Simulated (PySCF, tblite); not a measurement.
**C₅H₉BrF₂Si: geometry, infrared bands and NMR shifts**

Aim: predict the infrared bands and NMR shifts of C₅H₉BrF₂Si (`C=C[C@@](Br)(CF)C[SiH2]F`).

The runs use tblite 0.8.0 and PySCF 2.14.0, with density-fitted response routines of our own; the level of theory stands in each step. All values are computed, except where a source is named. Atoms are numbered from 0 throughout.

## 1. The molecule as given

18 atoms, charge 0, multiplicity 1; geometry from: force field or distance geometry start.

Bonds of the start (Å): C0–C1 1.35, C1–C2 1.47, C2–Br3 1.93, C2–C4 1.50, C4–F5 1.39, C2–C6 1.50, C6–Si7 1.87, Si7–F8 1.70, C0–H9 1.09, C0–H10 1.08, C1–H11 1.10, C4–H12 1.11, C4–H13 1.13, C6–H14 1.12, C6–H15 1.09, Si7–H16 1.46, Si7–H17 1.45.

## 2. Optimising the geometry with GFN2-xTB

What the job is given:

```
{"job": {"kind": "relax", "xc": "GFN2-xTB", "basis": "xTB"}, "charge": 0, "multiplicity": 1}
C      1.698500    -1.571500    -1.239800
C      1.603800    -0.913100    -0.069600
C      0.460000    -0.005900     0.097100
Br     0.476700     0.515700     1.955800
C      0.732900     1.247700    -0.678700
F     -0.303200     2.166700    -0.603100
C     -0.867600    -0.638700    -0.175800
Si    -2.189400     0.654500     0.071900
F     -3.669200    -0.065200     0.496800
H      0.887300    -1.343300    -1.934100
H      2.495700    -2.263800    -1.455300
H      2.352100    -1.071400     0.718500
H      0.948600     1.069800    -1.749500
H      1.627300     1.754200    -0.209700
H     -1.042600    -1.413600     0.615900
H     -0.985400    -1.106200    -1.155900
H     -2.414700     1.460000    -1.124000
H     -1.819600     1.530500     1.162800
```

Command:

```
$ OMP_NUM_THREADS=1 python probes_run.py task.json out
```

One launch serves the whole session: the jobs run in the order shown.

Standard output:

```text
step      E/eV     max force
  0    -832.08484    2.740
  1    -832.33420    1.966
  2    -832.43885    1.080
  3    -832.50164    0.580
  4    -832.61173    0.635
  5    -832.66120    0.665
  6    -832.70916    0.421
  7    -832.73546    0.408
  8    -832.76376    0.400
  9    -832.78869    0.484
 10    -832.80966    0.379
 11    -832.82457    0.230
 12    -832.83320    0.234
 13    -832.83911    0.164
 14    -832.84437    0.151
 15    -832.84834    0.169
 16    -832.85131    0.122
 17    -832.85339    0.092
 18    -832.85519    0.101
 19    -832.85721    0.140
 20    -832.85932    0.131
 21    -832.86107    0.107
 22    -832.86232    0.087
 23    -832.86330    0.074
 24    -832.86425    0.084
 25    -832.86514    0.065
 26    -832.86591    0.065
 27    -832.86661    0.062
 28    -832.86737    0.078
 29    -832.86819    0.080
 30    -832.86901    0.077
 31    -832.86980    0.079
 32    -832.87053    0.074
 33    -832.87114    0.067
 34    -832.87164    0.049
 35    -832.87213    0.051
 36    -832.87266    0.062
 37    -832.87317    0.054
 38    -832.87353    0.043
 39    -832.87375    0.038
 40    -832.87396    0.037
 41    -832.87427    0.055
 42    -832.87466    0.058
 43    -832.87499    0.041
 44    -832.87519    0.025
 45    -832.87531    0.028
 46    -832.87545    0.035
 47    -832.87563    0.041
 48    -832.87583    0.040
 49    -832.87602    0.035
 50    -832.87624    0.035
 51    -832.87650    0.044
 52    -832.87680    0.051
 53    -832.87710    0.049
 54    -832.87737    0.039
 55    -832.87762    0.039
 56    -832.87787    0.045
 57    -832.87812    0.044
 58    -832.87833    0.035
 59    -832.87848    0.034
 60    -832.87861    0.027
 61    -832.87875    0.039
 62    -832.87889    0.040
 63    -832.87903    0.029
 64    -832.87914    0.027
 65    -832.87923    0.024
 66    -832.87932    0.026
 67    -832.87941    0.026
 68    -832.87949    0.019
 69    -832.87953    0.020
 70    -832.87957    0.019
 71    -832.87962    0.017
 72    -832.87969    0.029
 73    -832.87979    0.028
 74    -832.87989    0.020
 75    -832.87995    0.019
 76    -832.88000    0.015
 77    -832.88005    0.015
 78    -832.88009    0.015
 79    -832.88012    0.015
 80    -832.88017    0.021
 81    -832.88025    0.028
 82    -832.88037    0.034
 83    -832.88054    0.039
 84    -832.88071    0.030
 85    -832.88085    0.030
 86    -832.88098    0.031
 87    -832.88111    0.027
 88    -832.88124    0.027
 89    -832.88136    0.023
 90    -832.88145    0.025
 91    -832.88155    0.030
 92    -832.88165    0.023
 93    -832.88176    0.027
 94    -832.88185    0.021
 95    -832.88192    0.018
 96    -832.88196    0.021
 97    -832.88206    0.023
 98    -832.88218    0.032
 99    -832.88234    0.029
100    -832.88251    0.035
101    -832.88270    0.035
102    -832.88295    0.041
103    -832.88330    0.055
104    -832.88375    0.055
105    -832.88383    0.110
106    -832.88304    0.187
107    -832.88451    0.046
108    -832.88477    0.043
109    -832.88550    0.089
110    -832.88612    0.078
111    -832.88791    0.051
112    -832.88606    0.323
113    -832.88938    0.133
114    -832.89031    0.077
115    -832.89071    0.288
116    -832.89298    0.147
117    -832.89490    0.114
118    -832.90078    0.417
119    -832.90487    0.108
120    -832.90766    0.104
121    -832.90896    0.176
122    -832.91073    0.106
123    -832.91242    0.102
124    -832.91304    0.140
125    -832.91363    0.107
126    -832.91468    0.176
127    -832.91601    0.159
128    -832.91790    0.141
129    -832.91903    0.083
130    -832.92040    0.068
131    -832.92157    0.066
132    -832.92274    0.070
133    -832.92356    0.134
134    -832.92451    0.099
135    -832.92544    0.065
136    -832.92650    0.064
137    -832.92731    0.078
138    -832.92867    0.109
139    -832.92999    0.115
140    -832.93121    0.058
141    -832.93206    0.068
142    -832.93254    0.117
143    -832.93336    0.074
144    -832.93426    0.083
145    -832.93576    0.081
146    -832.93667    0.087
147    -832.93777    0.082
148    -832.93912    0.086
149    -832.94029    0.078
150    -832.94127    0.066
151    -832.94192    0.063
152    -832.94243    0.058
153    -832.94292    0.044
154    -832.94345    0.038
155    -832.94372    0.031
156    -832.94393    0.037
157    -832.94410    0.040
158    -832.94431    0.036
159    -832.94451    0.030
160    -832.94466    0.033
161    -832.94475    0.029
162    -832.94481    0.022
163    -832.94486    0.015
164    -832.94489    0.009
```

Step by step: (not every step is listed)

| step | energy from step 0 (eV) | largest force (eV/Å) |
| --- | --- | --- |
| 0 | 0.0000 | 2.7402 |
| 1 | -0.2494 | 1.9658 |
| 2 | -0.3540 | 1.0803 |
| 3 | -0.4168 | 0.5802 |
| 4 | -0.5269 | 0.6350 |
| 5 | -0.5764 | 0.6653 |
| 6 | -0.6243 | 0.4213 |
| 7 | -0.6506 | 0.4083 |
| 8 | -0.6789 | 0.3999 |
| 23 | -0.7785 | 0.0745 |
| 38 | -0.7887 | 0.0428 |
| 53 | -0.7923 | 0.0486 |
| 68 | -0.7947 | 0.0191 |
| 83 | -0.7957 | 0.0388 |
| 98 | -0.7973 | 0.0315 |
| 113 | -0.8045 | 0.1329 |
| 128 | -0.8331 | 0.1410 |
| 143 | -0.8485 | 0.0743 |
| 158 | -0.8595 | 0.0359 |
| 159 | -0.8597 | 0.0304 |
| 160 | -0.8598 | 0.0328 |
| 161 | -0.8599 | 0.0294 |
| 162 | -0.8600 | 0.0220 |
| 163 | -0.8600 | 0.0149 |
| 164 | -0.8601 | 0.0092 |

Distances of close pairs at the start and the end, largest changes first:

| bond | before (Å) | after (Å) | change (Å) |
| --- | --- | --- | --- |
| Si7–F8 | 1.700 | 1.616 | -0.083 |
| C2–Br3 | 1.931 | 2.009 | +0.078 |
| C6–Si7 | 1.866 | 1.912 | +0.046 |
| C4–H13 | 1.130 | 1.095 | -0.035 |
| C6–H14 | 1.122 | 1.093 | -0.029 |
| C1–C2 | 1.469 | 1.496 | +0.027 |
| C0–C1 | 1.346 | 1.321 | -0.025 |
| C2–C6 | 1.496 | 1.521 | +0.025 |

The next job starts from the end point, and lists it.

## 3. Infrared spectrum with GFN2-xTB

What the job is given:

```
{"job": {"kind": "ir", "xc": "GFN2-xTB", "basis": "xTB"}, "charge": 0, "multiplicity": 1}
C      2.280333    -1.308661    -1.142896
C      1.349273    -1.204175    -0.211951
C      0.431099    -0.045596     0.020417
Br     0.882103     0.624226     1.859563
C      0.679620     1.110520    -0.934201
F     -0.136519     2.171539    -0.638324
C     -1.017488    -0.508778     0.013226
Si    -2.360754     0.828147     0.265706
F     -3.656315    -0.057794     0.651620
H      2.489864    -0.537075    -1.862981
H      2.879011    -2.199662    -1.219651
H      1.193847    -2.019992     0.482328
H      0.446671     0.810922    -1.962366
H      1.709423     1.474940    -0.865459
H     -1.140847    -1.268945     0.788781
H     -1.188609    -1.015860    -0.942040
H     -2.721546     1.467929    -0.987804
H     -2.127926     1.684633     1.409615
```

Standard output:

```text
mode    cm-1     km/mol
  1      47.0      1.22
  2      75.1      0.35
  3      89.9      2.20
  4     112.8      4.93
  5     138.2      8.71
  6     173.4      9.09
  7     197.0      3.66
  8     226.0      2.38
  9     264.2      4.86
 10     274.5      0.82
 11     309.5      1.81
 12     409.6      3.10
 13     469.5      6.99
 14     489.4     79.21
 15     556.2      2.49
 16     622.0     22.66
 17     649.9     15.54
 18     738.6     58.57
 19     753.1    173.77
 20     760.5    168.46
 21     786.5     83.46
 22     805.8    255.57
 23     876.6     32.54
 24     905.6     19.84
 25     977.9     17.72
 26     982.4     27.41
 27    1020.1     15.37
 28    1062.1     41.26
 29    1114.3      6.15
 30    1141.9      4.34
 31    1208.0     18.60
 32    1226.7     17.18
 33    1267.6     24.71
 34    1312.3      0.77
 35    1324.3      3.87
 36    1411.7      2.66
 37    1447.7      5.37
 38    1465.3      6.48
 39    1702.4      4.72
 40    2354.2    277.84
 41    2401.8    169.35
 42    2939.0      1.81
 43    2943.1     48.40
 44    2962.3     17.22
 45    2971.0     13.97
 46    3063.4     12.66
 47    3118.1      8.25
 48    3140.8     25.00
```

Which atoms move in the most intense modes:

| cm⁻¹ | km/mol | atoms |
| --- | --- | --- |
| 489 | 79.2 | H17 34 %, H16 34 %, Si7 12 % |
| 739 | 58.6 | H16 51 %, H17 32 % |
| 753 | 173.8 | H16 42 %, H17 42 % |
| 760 | 168.5 | C6 30 %, Si7 22 % |
| 786 | 83.5 | C6 24 %, H14 20 %, H15 19 %, F8 14 % |
| 806 | 255.6 | F8 43 %, Si7 36 % |
| 2354 | 277.8 | H16 96 % |
| 2402 | 169.3 | H17 96 % |

## 4. NMR shieldings: PBE0/pcSseg-1

Settings changed since step 3:

```diff
@@ -1,2 +1,2 @@
-{"job": {"kind": "ir", "xc": "GFN2-xTB", "basis": "xTB"}, "charge": 0, "multiplicity": 1}
+{"job": {"kind": "nmr", "xc": "PBE0", "basis": "pcSseg-1"}, "charge": 0, "multiplicity": 1}
 C      2.280333    -1.308661    -1.142896
```

Method: GIAO PBE0/pcSseg-1 NMR shielding, non-relativistic, gas phase.

Standard output:

```text
coarse grid: 72496 points
cycle   1  E = -3258.0375904310  dE = -2.907e-01  |g| = 9.880e-01  |ddm| = 3.891e+00
cycle   2  E = -3257.9529915827  dE =  8.460e-02  |g| = 1.112e+00  |ddm| = 1.498e+00
cycle   3  E = -3258.1324039129  dE = -1.794e-01  |g| = 2.408e-01  |ddm| = 1.080e+00
cycle   4  E = -3258.1405015161  dE = -8.098e-03  |g| = 7.207e-02  |ddm| = 2.312e-01
cycle   5  E = -3258.1415077292  dE = -1.006e-03  |g| = 2.485e-02  |ddm| = 8.861e-02
cycle   6  E = -3258.1416588745  dE = -1.511e-04  |g| = 5.249e-03  |ddm| = 2.582e-02
cycle   7  E = -3258.1416649634  dE = -6.089e-06  |g| = 1.287e-03  |ddm| = 5.553e-03
final grid: 152600 points
cycle   8  E = -3258.1417102829  dE =  2.587e-07  |g| = 1.809e-03  |ddm| = 4.433e-03
cycle   9  E = -3258.1417094091  dE =  8.738e-07  |g| = 2.667e-03  |ddm| = 4.458e-03
cycle  10  E = -3258.1417111162  dE = -1.707e-06  |g| = 1.853e-04  |ddm| = 2.488e-03
cycle  11  E = -3258.1417111240  dE = -7.800e-09  |g| = 4.168e-05  |ddm| = 2.167e-04
cycle  12  E = -3258.1417111244  dE = -3.365e-10  |g| = 1.044e-05  |ddm| = 3.944e-05
converged SCF energy = -3258.1417111244

GIAO shielding tensors (ppm)
atom      isotropic    diamagn.    paramagn.     s11        s22        s33       span
  0 C       73.122     254.310    -181.188    -29.228     77.214    171.379    200.607
  1 C       33.679     254.446    -220.767    -87.230     51.996    136.272    223.502
  2 C      107.956     246.620    -138.664     85.119     95.442    143.306     58.187
  3 Br    1856.615    3124.324   -1267.709   1148.528   1527.714   2893.605   1745.077
  4 C       94.036     242.646    -148.610     66.474     86.780    128.854     62.380
  5 F      421.023     473.713     -52.690    388.468    421.726    452.875     64.407
  6 C      152.997     252.217     -99.219    133.628    144.205    181.159     47.531
  7 Si     351.580     876.061    -524.481    313.243    336.128    405.370     92.128
  8 F      384.666     465.176     -80.511    362.302    378.310    413.384     51.082
  9 H       26.857      31.637      -4.780     23.463     24.511     32.596      9.133
 10 H       26.493      27.986      -1.492     24.286     24.807     30.387      6.102
 11 H       25.205      31.672      -6.467     21.969     23.873     29.774      7.804
 12 H       26.883      30.817      -3.934     22.275     27.389     30.986      8.711
 13 H       26.514      30.197      -3.682     22.121     26.491     30.931      8.810
 14 H       29.709      31.782      -2.073     25.712     29.236     34.179      8.467
 15 H       30.265      31.729      -1.464     25.580     28.282     36.933     11.353
 16 H       26.564      28.562      -1.999     21.895     26.766     31.030      9.135
 17 H       26.177      28.967      -2.790     22.062     27.598     28.872      6.810
```

Run time: 99 s. Hardware: 1 thread of Arm Neoverse N1, shared host; peak memory 1.1 GiB.

The references, computed at this level on geometries of the same kind, shield at (ppm): 1H TMS 31.72, 13C TMS 186.9, 29Si TMS 349.2, 19F CFCl3 170.9, 79Br HBr 2622. Their shielding less the atom's gives the shift. The references are single molecules in the gas phase, so shifts against H2O, NH3, PH3, H3PO4 or CFCl3 are not on the usual liquid scales and can be off by tens of ppm.

| atoms | environment | σ (ppm) | δ (ppm) | δ scaled to CDCl3 |
| --- | --- | --- | --- | --- |
| C1 | alkene CH | 33.7 | 153.2 | 147.7 |
| C0 | terminal =CH2 carbon | 73.1 | 113.8 | 109.2 |
| C4 | sp3 CH2 bonded to F | 94.0 | 92.9 | 88.7 |
| C2 | allylic fully substituted sp3 carbon bonded to Br | 108.0 | 79.0 | 60.3 |
| C6 | sp3 CH2 bonded to Si | 153.0 | 33.9 | 31.2 |
| H11 | hydrogen on an alkene CH | 25.21 | 6.51 | 6.24 |
| H17 | hydrogen on a silicon bonded to C, F | 26.18 | 5.54 | – |
| H10 | hydrogen on a terminal =CH2 carbon | 26.49 | 5.22 | 5.03 |
| H13 | hydrogen on an sp3 CH2 bonded to F | 26.51 | 5.20 | 5.01 |
| H16 | hydrogen on a silicon bonded to C, F | 26.56 | 5.15 | – |
| H9 | hydrogen on a terminal =CH2 carbon | 26.86 | 4.86 | 4.69 |
| H12 | hydrogen on an sp3 CH2 bonded to F | 26.88 | 4.83 | 4.66 |
| H14 | hydrogen on an sp3 CH2 bonded to Si | 29.71 | 2.01 | 2.00 |
| H15 | hydrogen on an sp3 CH2 bonded to Si | 30.27 | 1.45 | 1.47 |
| Br3 | bromine bonded to C | 1857 | 765 | – |
| F8 | fluorine bonded to Si | 384.7 | -213.7 | – |
| F5 | fluorine on an sp3 carbon | 421.0 | -250.1 | – |
| Si7 | silicon bonded to C, F, 2 H | 351.6 | -2.4 | – |

The scaled column applies a straight-line fit of computed shieldings to shifts measured in CDCl3, with any fitted terms for Cl, Br or S neighbours, and one for carbons that bear F (root-mean-square error 0.16 ppm for H, 1.9 ppm for C).

Charges from the same density, by scheme (e):

| atoms | Mulliken | IAO | Hirshfeld | ESP fit |
| --- | --- | --- | --- | --- |
| C0 | -0.13 | -0.32 | -0.09 | -0.22 |
| C1 | -0.03 | -0.14 | -0.05 | -0.29 |
| C2 | -0.61 | 0.02 | 0.04 | -0.12 |
| Br3 | -0.07 | -0.09 | -0.03 | -0.04 |
| C4 | 0.34 | 0.03 | 0.02 | -0.09 |
| F5 | -0.32 | -0.30 | -0.07 | -0.18 |
| C6 | -0.40 | -0.56 | -0.17 | -0.52 |
| Si7 | 0.95 | 1.08 | 0.39 | 0.70 |
| F8 | -0.44 | -0.55 | -0.22 | -0.34 |

Mayer bond orders: C0–C1 1.98, C1–C2 0.94, C2–Br3 1.03, C2–C4 0.96, C4–F5 0.87, C2–C6 0.97, C6–Si7 0.87, Si7–F8 0.90.

## 5. Summary of results

```
                                 quantity                                                     value
strongest single infrared mode (GFN2-xTB)                                     2354 cm⁻¹, 278 km/mol
             zero-point energy (GFN2-xTB)                                             79.0 kcal/mol
   13C shifts against TMS (PBE0/pcSseg-1)                        153.2, 113.8, 92.9, 79.0, 33.9 ppm
    1H shifts against TMS (PBE0/pcSseg-1)  6.51, 5.54, 5.22, 5.20, 5.15, 4.86, 4.83, 2.01, 1.45 ppm
  79Br shifts against HBr (PBE0/pcSseg-1)                                                   765 ppm
 19F shifts against CFCl3 (PBE0/pcSseg-1)                                        -213.7, -250.1 ppm
  29Si shifts against TMS (PBE0/pcSseg-1)                                                  -2.4 ppm
```

In words: Over 164 steps the energy fell by 0.860 eV; of the close pairs, Si7–F8 changed most, 1.700 to 1.616 Å. No mode is imaginary among the 48: a minimum at this level. The strongest single mode, at 2354 cm⁻¹, moves mainly H16. GFN2-xTB is a fitted tight-binding method: band positions and strengths are rough. Its intensities can rank the bands wrongly. C2 stands next to heavy halogen, whose spin-orbit shielding this run leaves out, so the computed shift lies too far downfield, most of all for carbon beside Br or I. The most deshielded carbon is C1 (alkene CH), at 153.2 ppm: the olefinic region. H11 (hydrogen on an alkene CH) lies farthest downfield among hydrogen, at 6.51 ppm; attached to an sp2 carbon and in the plane of the double bond. At PBE0/pcSseg-1: The largest span, 1745 ppm, is at Br3, where the paramagnetic term is -1268 ppm. Spin-orbit coupling is left out, which matters for shieldings and couplings at and beside the heavy atoms.
